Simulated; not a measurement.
# V: from a guess to a relaxed structure, part 2 of 2

The task: take a trial cell of V to zero force and stress.

DFT PBE, scalar-relativistic, plane waves, PAW.

## 4. Full relaxation

The end of the coarse run is made exact in the group found at a tolerance of 0.06 Å and reduced to its primitive cell, now 1 atoms. The moments had died out, so spin is switched off.

File input.yaml:

```yaml
crystal:
  lattice:
    - [2.5907242724, 0.0, 0.0]
    - [-1.2953621362, 2.2436330341, 0.0]
    - [0.0, 0.0, 2.4434413637]
  atoms:
    - { symbol: V, position: [0.0, 0.0, 0.5] }
basis:
  ecutwfc: 420
kpoints:
  mp_grid: { grid: [24, 24, 22] }
hamiltonian:
  xc: pbe
scf:
  occupations: { method: gaussian, width: 0.1 }
output:
  forces: true
  stress: true
  eigenvalues: true
  write_density: true
  write_potential: true
  elf: true
  volumetric_format: npy
relax:
  adjacent_minimum: "off"
  f_tol: 0.01
  max_steps: 80
  cell: { stress_tol: 0.05 }
```

The run is started by

```sh
dft run input.yaml --threads 1 --pin off --max-ram 2560MiB --backend cpu --events-out ev --progress --plain --runs-dir out
```

Log:

```text
Warning: RAYON_NUM_THREADS=1 ignored (pool sized by the plan → 1); use --threads N
Engine: dft, aarch64-unknown-linux-gnu
Pseudopotentials: kind: paw
Pseudopotential: V, paw, valence charge 13, recommended cutoff 420 eV (normal), V.paw
Functional definition: PBE
  parameter kappa = 0.804
  parameter beta = 0.06672455060314922
  exchange = pbe_x(kappa = kappa, mu = beta*pi^2/3)
  correlation = pbe_c(beta = beta)
Crystal: 1 atoms, lattice volume = 14.203 Å³
Basis set: ecut = 420 eV, 279 PW (Γ), exchange–correlation on 36×36×36 points (8 copies of the dense FFT grid, shifted against one another)
Bands: 11, of which v1, the nominal top of the filled ones, is band 7 counted from 1 (6 counted from 0)
Symmetry: 24 space group operations
Space group: P6/mmm (ITA 191), of the structure as read, at distance tolerance 2.4e-5 Å
k-points: 732 of 12672
Non-local potential: V, projectors of the file, l = 0: 3, l = 1: 2, l = 2: 3, l = 3: 1
PAW form: soft (Blöchl's): semilocal exchange-correlation on the pseudo side does not see the compensation charge
PAW one-centre angular grid: V, 590 points (default); XC on 64 Gauss nodes
Initial density: superposition of atomic densities (neutral atoms: chi_scale 0, normalization atom), corrected by the library's trained network
Initial wavefunctions: pseudopotential atomic-orbital guess
Functional: x = pbe(κ = 0.804, μ = 0.2195149727645171), c = pbe(β = 0.06672455060314922)
SCF iter   1: F=—  HF=-2911.936904 eV  |F-HF|=—  |Δ(HF+E_count)|=         —  Δρ=5.18e-3  dr2=9.99e-4  ethr=1.77e-3  ⟨swp⟩=4.1  Hψ=40287  notcnv=0
preconditioner: auto → none  [metal: Δε(μ)=0.008 eV  Ē_g=6.219 eV  σ=0.100 eV  W_gap=0.05  n_scr=2 (ndim 8)  ℏωp=22.0 eV  f_vac=0.000  D(μ)=1.05/eV (n_scr^D=8)  sad-step TF]
SCF iter   2: F=—  HF=-2911.936925 eV  |F-HF|=—  |Δ(HF+E_count)|=   2.11e-5  Δρ=3.02e-3  dr2=3.75e-4  ethr=7.68e-6  ⟨swp⟩=1.0  Hψ=13908  notcnv=0
SCF iter   3: F=—  HF=-2911.937011 eV  |F-HF|=—  |Δ(HF+E_count)|=   8.62e-5  Δρ=1.61e-4  dr2=2.48e-6  ethr=2.89e-6  ⟨swp⟩=1.0  Hψ=7903  notcnv=0
SCF iter   4: F=—  HF=-2911.937006 eV  |F-HF|=—  |Δ(HF+E_count)|=   4.92e-6  Δρ=1.54e-4  dr2=2.65e-6  ethr=1.91e-8  ⟨swp⟩=2.0  Hψ=11927  notcnv=0
iter 5 did not close the SCF: its close was put off for the readings that it lacked (scf_convergence_deferred on its scf_iter line)
SCF iter   5: F=-2911.937005 eV  HF=-2911.937005 eV  |F-HF|=3.84e-8  |Δ(HF+E_count)|=   8.16e-7  Δρ=2.21e-5  dr2=4.52e-8  ethr=1.91e-8  ⟨swp⟩=2.9  Hψ=12617  notcnv=0
SCF iter   6: F=-2911.937005 eV  HF=-2911.937005 eV  |F-HF|=4.73e-11  |Δ(HF+E_count)|=   1.04e-8  Δρ=3.64e-6  dr2=7.19e-10  ethr=3.48e-10  ⟨swp⟩=4.4  Hψ=37176  notcnv=0
SCF 1 converged in 6 iterations: F = -2911.937005 eV  dr2 = 7.19e-10
relax step   1: F+E_penalty+E_count = -2911.93700543 eV  Δ(F+E_penalty+E_count) = +0.000e0 eV  max|allowed force component| = 0.000e0 eV/Å  Δτ_max = 0.0000 Å  P = -0.169 GPa  Ω = 14.203 Å³  (6 SCF iters, dr2 threshold 1.00e-7 eV, accepted)
Crystal: 1 atoms, lattice volume = 14.201 Å³
Initial density: handed on by an earlier stage of this run
Initial wavefunctions: those handed on with the density
iter 1 solved again at ethr=1.60e-6 eV; its pass at ethr=3.10e-3 eV (dr2=2.09e-4 eV) is discarded
SCF iter   1: F=—  HF=-2911.938828 eV  |F-HF|=—  |Δ(HF+E_count)|=         —  Δρ=1.44e-3  dr2=2.69e-4  ethr=1.60e-6  ⟨swp⟩=2.0  Hψ=51580  notcnv=0
preconditioner: auto → none  [metal: Δε(μ)=0.004 eV  Ē_g=6.224 eV  σ=0.100 eV  W_gap=0.02  n_scr=2 (ndim 8)  ℏωp=22.0 eV  f_vac=0.000  D(μ)=1.00/eV (n_scr^D=8)]
SCF iter   2: F=—  HF=-2911.938753 eV  |F-HF|=—  |Δ(HF+E_count)|=   7.44e-5  Δρ=5.19e-4  dr2=2.18e-5  ethr=1.60e-6  ⟨swp⟩=2.1  Hψ=10700  notcnv=0
SCF iter   3: F=—  HF=-2911.938748 eV  |F-HF|=—  |Δ(HF+E_count)|=   5.24e-6  Δρ=2.20e-4  dr2=4.08e-6  ethr=1.68e-7  ⟨swp⟩=2.4  Hψ=10933  notcnv=0
SCF iter   4: F=—  HF=-2911.938747 eV  |F-HF|=—  |Δ(HF+E_count)|=   7.11e-7  Δρ=8.26e-5  dr2=2.25e-7  ethr=3.14e-8  ⟨swp⟩=2.9  Hψ=12708  notcnv=0
SCF iter   5: F=-2911.938748 eV  HF=-2911.938748 eV  |F-HF|=9.64e-9  |Δ(HF+E_count)|=   1.66e-7  Δρ=1.41e-5  dr2=5.48e-9  ethr=7.69e-10  ⟨swp⟩=7.4  Hψ=44568  notcnv=0
SCF 2 converged in 5 iterations: F = -2911.938748 eV  dr2 = 5.48e-9
relax step   2: F+E_penalty+E_count = -2911.93874751 eV  Δ(F+E_penalty+E_count) = -1.742e-3 eV  max|allowed force component| = 0.000e0 eV/Å  Δτ_max = 0.0000 Å  P = -0.222 GPa  Ω = 14.201 Å³  energy of the carried Pulay correction = +3.575e-6 eV  (5 SCF iters, dr2 threshold 1.00e-7 eV, accepted)
Crystal: 1 atoms, lattice volume = 14.165 Å³
iter 1 solved again at ethr=6.11e-7 eV; its pass at ethr=3.10e-3 eV (dr2=7.94e-5 eV) is discarded
SCF iter   1: F=—  HF=-2911.939096 eV  |F-HF|=—  |Δ(HF+E_count)|=         —  Δρ=9.14e-4  dr2=1.05e-4  ethr=6.11e-7  ⟨swp⟩=2.1  Hψ=51748  notcnv=0
preconditioner: auto → none  [metal: Δε(μ)=0.004 eV  Ē_g=6.241 eV  σ=0.100 eV  W_gap=0.02  n_scr=2 (ndim 8)  ℏωp=22.1 eV  f_vac=0.000  D(μ)=0.98/eV (n_scr^D=8)]
SCF iter   2: F=—  HF=-2911.939067 eV  |F-HF|=—  |Δ(HF+E_count)|=   2.87e-5  Δρ=3.53e-4  dr2=9.33e-6  ethr=6.11e-7  ⟨swp⟩=2.2  Hψ=10518  notcnv=0
SCF iter   3: F=—  HF=-2911.939066 eV  |F-HF|=—  |Δ(HF+E_count)|=   1.23e-6  Δρ=1.60e-4  dr2=2.26e-6  ethr=7.18e-8  ⟨swp⟩=2.7  Hψ=12171  notcnv=0
SCF iter   4: F=—  HF=-2911.939066 eV  |F-HF|=—  |Δ(HF+E_count)|=   4.43e-7  Δρ=5.65e-5  dr2=1.02e-7  ethr=1.74e-8  ⟨swp⟩=3.0  Hψ=13012  notcnv=0
SCF iter   5: F=-2911.939066 eV  HF=-2911.939066 eV  |F-HF|=2.66e-9  |Δ(HF+E_count)|=   9.24e-8  Δρ=9.19e-6  dr2=3.72e-9  ethr=7.69e-10  ⟨swp⟩=7.0  Hψ=43789  notcnv=0
SCF 3 converged in 5 iterations: F = -2911.939066 eV  dr2 = 3.72e-9
relax step   3: F+E_penalty+E_count = -2911.93906565 eV  Δ(F+E_penalty+E_count) = -3.181e-4 eV  max|allowed force component| = 0.000e0 eV/Å  Δτ_max = 0.0000 Å  P = +0.146 GPa  Ω = 14.165 Å³  energy of the carried Pulay correction = +2.373e-5 eV  (5 SCF iters, dr2 threshold 1.00e-7 eV, accepted)
Crystal: 1 atoms, lattice volume = 14.183 Å³
iter 1 solved again at ethr=3.23e-9 eV; its pass at ethr=3.10e-3 eV (dr2=4.20e-7 eV) is discarded
SCF iter   1: F=—  HF=-2911.939063 eV  |F-HF|=—  |Δ(HF+E_count)|=         —  Δρ=6.89e-5  dr2=5.05e-7  ethr=3.23e-9  ⟨swp⟩=2.0  Hψ=51643  notcnv=0
preconditioner: auto → none  [metal: Δε(μ)=0.003 eV  Ē_g=6.232 eV  σ=0.100 eV  W_gap=0.02  n_scr=2 (ndim 8)  ℏωp=22.0 eV  f_vac=0.000  D(μ)=0.99/eV (n_scr^D=8)]
SCF iter   2: F=—  HF=-2911.939062 eV  |F-HF|=—  |Δ(HF+E_count)|=   1.41e-6  Δρ=4.25e-5  dr2=1.24e-7  ethr=3.23e-9  ⟨swp⟩=2.0  Hψ=12811  notcnv=0
SCF iter   3: F=-2911.939062 eV  HF=-2911.939062 eV  |F-HF|=2.58e-8  |Δ(HF+E_count)|=   1.69e-9  Δρ=1.73e-5  dr2=1.13e-8  ethr=6.57e-10  ⟨swp⟩=7.4  Hψ=44983  notcnv=0
SCF 4 converged in 3 iterations: F = -2911.939062 eV  dr2 = 1.13e-8
relax step   4: F+E_penalty+E_count = -2911.93906185 eV  Δ(F+E_penalty+E_count) = +3.806e-6 eV  max|allowed force component| = 0.000e0 eV/Å  Δτ_max = 0.0000 Å  P = -0.054 GPa  Ω = 14.183 Å³  energy of the carried Pulay correction = +1.450e-5 eV  (3 SCF iters, dr2 threshold 8.54e-8 eV, accepted)
Crystal: 1 atoms, lattice volume = 14.178 Å³
iter 1 solved again at ethr=2.71e-10 eV; its pass at ethr=3.10e-3 eV (dr2=3.52e-8 eV) is discarded
SCF iter   1: F=—  HF=-2911.939067 eV  |F-HF|=—  |Δ(HF+E_count)|=         —  Δρ=1.97e-5  dr2=4.48e-8  ethr=2.71e-10  ⟨swp⟩=2.0  Hψ=51609  notcnv=0
preconditioner: auto → none  [metal: Δε(μ)=0.003 eV  Ē_g=6.234 eV  σ=0.100 eV  W_gap=0.01  n_scr=2 (ndim 8)  ℏωp=22.1 eV  f_vac=0.000  D(μ)=0.99/eV (n_scr^D=8)]
SCF iter   2: F=-2911.939065 eV  HF=-2911.939065 eV  |F-HF|=2.06e-9  |Δ(HF+E_count)|=   1.45e-6  Δρ=6.19e-6  dr2=3.93e-9  ethr=8.03e-11  ⟨swp⟩=4.1  Hψ=37040  notcnv=0
SCF 5 converged in 2 iterations: F = -2911.939065 eV  dr2 = 3.93e-9
relax step   5: F+E_penalty+E_count = -2911.93906511 eV  Δ(F+E_penalty+E_count) = -3.261e-6 eV  max|allowed force component| = 0.000e0 eV/Å  Δτ_max = 0.0000 Å  P = -0.000 GPa  Ω = 14.178 Å³  energy of the carried Pulay correction = +1.691e-5 eV  (2 SCF iters, dr2 threshold 1.04e-8 eV, accepted)
Initial wavefunctions: pseudopotential atomic-orbital guess (no wavefunctions were taken with the density)
iter 1 solved again at ethr=8.97e-10 eV; its pass at ethr=3.10e-3 eV (dr2=1.17e-7 eV) is discarded
SCF iter   1: F=—  HF=-2911.939051 eV  |F-HF|=—  |Δ(HF+E_count)|=         —  Δρ=1.59e-5  dr2=6.93e-9  ethr=8.97e-10  ⟨swp⟩=2.9  Hψ=64007  notcnv=0
SCF iter   2: F=—  HF=-2911.939049 eV  |F-HF|=—  |Δ(HF+E_count)|=   1.41e-6  Δρ=9.45e-6  dr2=4.25e-9  ethr=5.33e-11  ⟨swp⟩=2.0  Hψ=12675  notcnv=0
SCF iter   3: F=—  HF=-2911.939049 eV  |F-HF|=—  |Δ(HF+E_count)|=   4.00e-9  Δρ=3.53e-6  dr2=4.76e-10  ethr=3.27e-11  ⟨swp⟩=2.3  Hψ=10724  notcnv=0
SCF iter   4: F=-2911.939049 eV  HF=-2911.939049 eV  |F-HF|=5.91e-12  |Δ(HF+E_count)|=  7.44e-10  Δρ=4.13e-7  dr2=6.44e-12  ethr=1.00e-12  ⟨swp⟩=3.4  Hψ=32642  notcnv=0
SCF 6 converged in 4 iterations: F = -2911.939049 eV  dr2 = 6.44e-12
relax step   6: F+E_penalty+E_count = -2911.93904930 eV  Δ(F+E_penalty+E_count) = +1.581e-5 eV  max|allowed force component| = 0.000e0 eV/Å  Δτ_max = 0.0000 Å  P = +0.001 GPa  Ω = 14.178 Å³  stress off target by 1.91e-3 GPa  SCF on the basis re-selected at this cell (its energy is not comparable with the rows above)  (4 SCF iters)
basis re-selected at this cell: Δ(F+E_penalty+E_count) = +1.581e-5 eV, ΔP = +0.002 GPa vs the last step (what re-selecting the basis moved, of the pressure what is left beyond the Pulay correction that the steps carried, after the strain that the cell walked since its last selection, with what the two solves' SCF thresholds leave and, on support functions, any second-order correction that the steps lacked; it is no measure of the basis error at this ecutwfc). This SCF's stress stands 1.91e-3 GPa from its target on what of the cell is left free (relax.cell.stress_tol is 5.00e-2 GPa) and its largest allowed force component is 0.00e0 eV/Å (relax.f_tol is 1.00e-2 eV/Å): within both
SCF converged after 4 iterations
Free energy (F): -2911.939049 eV
Harris-Foulkes:  -2911.939049 eV  (|F-HF|=5.91e-12)
Internal energy: -2911.934121 eV  (E = F + TS)
E sigma→0 (E₀):  -2911.936585 eV
Entropy (-TS):   -0.004928 eV (-4.928 meV/atom)
Fermi energy:    15.914172 eV
--- Per-component energies (eV) ---
  E_band       = -157.036322
  E_kinetic    = 336.254523
  E_local      = -959.075471  (includes V_loc(G=0)·N_el)
  E_nonlocal   = -44.365367
  E_hartree    = 436.967194
  E_xc         = -130.103229
  E_vxc        = -164.913810  (∫ρ·V_xc dr)
  E_paw        = -1113.435432  (= ΣΔE_a)
  E_vpaw       = -198.870936  (= ΣTr[D̂ρ^β])
  E_aug_tail   = 0.000275  (compensation charges beyond the density's cutoff)
  E_ewald      = -1438.176615
  E_smearing   = -0.004928  (= −TS)
  E_closure    = 0.000000  (closes the sum)
  Σ components = -2911.939049   (vs F -2911.939049, Δ=0.00e0)
--- Forces (eV/Å), atoms counted from 1 ---
  atom   1  V      0.00000000    -0.00000000     0.00000000
  max |Σ_I F_I| component: 1.31e-31 eV/Å
--- Stress (GPa, compression-positive) ---
        0.001911      -0.000000       0.000000
       -0.000000       0.001911       0.000000
        0.000000       0.000000       0.000568
  P = ⅓ Tr σ = 0.0015 GPa (0.015 kbar)
--- Band table (eV; the first three rows and the last of 732) ---
  k-point 0: bands = ["-48.1820", "-21.4794", "-21.4794", "-21.4123", "9.2069", "13.5281", "16.1025", "16.1025", "19.2439", "19.2439", "33.4822"]
  k-point 1: bands = ["-48.1784", "-21.4773", "-21.4773", "-21.4367", "9.2693", "13.5771", "16.1136", "16.1136", "19.1975", "19.1975", "33.5312"]
  k-point 2: bands = ["-48.1676", "-21.5074", "-21.4713", "-21.4713", "9.4532", "13.7212", "16.1459", "16.1459", "19.0639", "19.0639", "32.5204"]
  k-point 731: bands = ["-47.8179", "-22.3581", "-21.9501", "-21.9501", "13.7656", "13.7656", "16.4493", "16.4493", "19.9305", "26.5114", "28.7116"]
--- Relaxed structure (5 steps of the walk, 5 accepted, 1 SCFs on fresh bases) ---
  F+E_penalty+E_count = -2911.93904930 eV   max|allowed force component| = 0.000e0 eV/Å   (the final SCF, on the basis selected at the relaxed cell)
  cell:  # Å, volume = 14.1778 Å³
    - [2.601391619342439, 0.0, -1.510908363940206e-33]
    - [-1.3006958096712196, 2.2528712275424905, 1.6068826107801097e-34]
    - [-1.4250130870898243e-33, -6.477332214044655e-34, 2.419172543198049]
  atoms:
    - { symbol: V, position: [4.276423536147513e-50, -2.1382117680737565e-50, 0.5000000000000001] }
```

Wall time 75 s (1 thread of Arm Neoverse N1, shared host); peak memory 0.42 GiB.

The steps of the relaxation:

```csv
step,E - E(step 1) (eV/cell),largest force component (eV/Å),pressure (GPa),volume (Å³)
1,0.0000,0.0000,-0.17,14.20
2,-0.0017,0.0000,-0.22,14.20
3,-0.0021,0.0000,0.15,14.16
4,-0.0021,0.0000,-0.05,14.18
5,-0.0021,0.0000,0.00,14.18
6,-0.0020,0.0000,0.00,14.18
```

Step 1 is the start. Step 6 repeats the geometry before it on a plane-wave basis chosen anew for that cell, so its energy need not be comparable with the rows above.

|  | before | after | change |
| --- | --- | --- | --- |
| a (Å) | 2.591 | 2.601 | +0.4 % |
| b (Å) | 2.591 | 2.601 | +0.4 % |
| c (Å) | 2.443 | 2.419 | -1.0 % |
| volume (Å³/atom) | 14.20 | 14.18 | -0.2 % |
| shortest distance (Å) | 2.443 | 2.419 | -1.0 % |
| space group (0.01 Å) | P6/mmm | P6/mmm | same |

Forces and stress were held to the start's 24 operations: a distortion of lower symmetry was not tested.

Density in a lattice plane of the grid's cell (edges 2.60 and 2.42 Å, at 1.000 of the third edge), which holds V.

Ten even steps from ' ' (0.19 e/Å³) to '@' (16.25 e/Å³):
```
                                                
                                                
                                                
......                                      ....
--::::....                              ....::::
++====--::..                          ..::--====
####**==--::..                      ..::--==**##
@@%%##**==::..                      ..::==**##%%
@@@@%%**==::..                      ..::==**%%@@
@@%%##**==::..                      ..::==**##%%
####**==--::..                      ..::--==**##
++====--::..                          ..::--====
--::::....                              ....::::
......                                      ....
                                                
                                                
                                                
                                                
```
Columns run along the first of these edges and rows up along the second, over one cell in 24 and 18 even steps from the bottom left corner. Atoms in the plane (fractional): V at (1.00, 0.50).

ELF in the same plane.

Ten even steps from ' ' (0.11) to '@' (0.77):
```
::::::::......::----==++++++==----::......::::::
----::::........::::====++====::::........::::--
++++==::..        ..::--==--::..        ..::==++
%%##**++--..        ::::--::::        ..--++**##
@@@@%%##++--..      ..::--::..      ..--++##%%@@
@@@@@@%%##++--..    ....::....    ..--++##%%@@@@
@@@@@@@@%%##++--..  ....::....  ..--++##%%@@@@@@
%%@@@@@@@@%%**==::......::......::==**%%@@@@@@@@
%%@@@@@@@@@@##==::......::......::==##@@@@@@@@@@
%%@@@@@@@@%%**==::......::......::==**%%@@@@@@@@
@@@@@@@@%%##++--..  ....::....  ..--++##%%@@@@@@
@@@@@@%%##++--..    ....::....    ..--++##%%@@@@
@@@@%%##++--..      ..::--::..      ..--++##%%@@
%%##**++--..        ::::--::::        ..--++**##
++++==::..        ..::--==--::..        ..::==++
----::::........::::====++====::::........::::--
::::::::......::----==++++++==----::......::::::
::::::::::::::----==++++**++++==----::::::::::::
```
Columns run along the first of these edges and rows up along the second, over one cell in 24 and 18 even steps from the bottom left corner. Atoms in the plane (fractional): V at (1.00, 0.50).

Both are smooth fields of the valence electrons: close to the nuclei they are not physical.

The highest ELF values outside the cores: 0.58 between the atoms, 1.9 Å from V.

## 5. Variant: accuracy high

Changes to input.yaml since step 4:

```diff
@@ -17,8 +17,4 @@
   forces: true
+  eigenvalues: true
   stress: true
-  eigenvalues: true
-  write_density: true
-  write_potential: true
-  elf: true
-  volumetric_format: npy
 relax:
@@ -28 +24,2 @@
   cell: { stress_tol: 0.05 }
+accuracy: high
```

The run is started by

```sh
dft run input.yaml --threads 1 --pin off --max-ram 2560MiB --backend cpu --events-out ev --progress --plain --runs-dir out
```

Log (excerpt; [...] marks lines left out):

```text
Warning: RAYON_NUM_THREADS=1 ignored (pool sized by the plan → 1); use --threads N
[...]
[... 3 set-up lines as earlier in the session ...]
[...]
Crystal: 1 atoms, lattice volume = 14.203 Å³
Basis set: ecut = 420 eV, 279 PW (Γ), exchange–correlation on 40×40×40 points (8 copies of the dense FFT grid, shifted against one another)
Bands: 11, of which v1, the nominal top of the filled ones, is band 7 counted from 1 (6 counted from 0)
[... 2 set-up lines as earlier in the session ...]
k-points: 732 of 12672
[...]
SCF iter   1: F=—  HF=-2911.936901 eV  |F-HF|=—  |Δ(HF+E_count)|=         —  Δρ=5.18e-3  dr2=9.99e-4  ethr=1.77e-3  ⟨swp⟩=4.1  Hψ=40287  notcnv=0
[...]
--- Forces (eV/Å), atoms counted from 1 ---
  atom   1  V     -0.00000000     0.00000000     0.00000000
[...]
--- Stress (GPa, compression-positive) ---
        0.001908       0.000000       0.000000
        0.000000       0.001908      -0.000000
        0.000000      -0.000000       0.000573
  P = ⅓ Tr σ = 0.0015 GPa (0.015 kbar)
--- Band table (eV; the first three rows and the last of 732) ---
  k-point 0: bands = ["-48.1820", "-21.4794", "-21.4794", "-21.4123", "9.2069", "13.5281", "16.1025", "16.1025", "19.2439", "19.2439", "33.4822"]
[...]
--- Relaxed structure (5 steps of the walk, 5 accepted, 1 SCFs on fresh bases) ---
  F+E_penalty+E_count = -2911.93904930 eV   max|allowed force component| = 0.000e0 eV/Å   (the final SCF, on the basis selected at the relaxed cell)
  cell:  # Å, volume = 14.1778 Å³
    - [2.6013916419275254, -2.1976848930039356e-33, 4.12065917438238e-34]
    - [-1.3006958209637627, 2.252871247101749, -8.00798879611211e-34]
    - [3.886399328426793e-34, -6.477332214044655e-34, 2.419172512830387]
  atoms:
    - { symbol: V, position: [-1.3363823550460978e-50, -2.1382117680737565e-50, 0.5] }
```

Wall time 74 s (1 thread of Arm Neoverse N1, shared host); peak memory 0.42 GiB.

| run | ending | energy change | pressure (GPa) | gap (eV) | force (eV/Å) | cycles | time |
| --- | --- | --- | --- | --- | --- | --- | --- |
| step 4 | converged | 0 | 0.0 | 0.00 | 0.00 | - | 75 s |
| variant | converged | 0.0 meV/atom | 0.0 | 0.00 | 0.00 | - | 74 s |

The changed input (accuracy level) leaves the energy the same to the digits printed.

## 6. Outcome

What follows sums up all 2 parts. Changes of volume or cell count from the first structure of part 1.

```
                              quantity                                                                       value
symmetry at the end (tolerance 0.05 Å)                                                space group P6/mmm (No. 191)
                     conventional cell  a = 2.601 Å, b = 2.601 Å, c = 2.419 Å, α = 90.00°, β = 90.00°, γ = 120.00°
                                volume                                                               14.18 Å³/atom
        energy over the standard state                                                               +0.48 eV/atom
                       gap on the mesh                                                                none (metal)
```

**Reading.** The space group P6/mmm (No. 191) is kept, and the volume per atom shrinks by 13.2 % from the first guess. It lies above the element's standard state, so it is metastable at best. No finished test with a distortion of lower symmetry is shown, so the end may be a saddle point. Other magnetic orders were not searched.
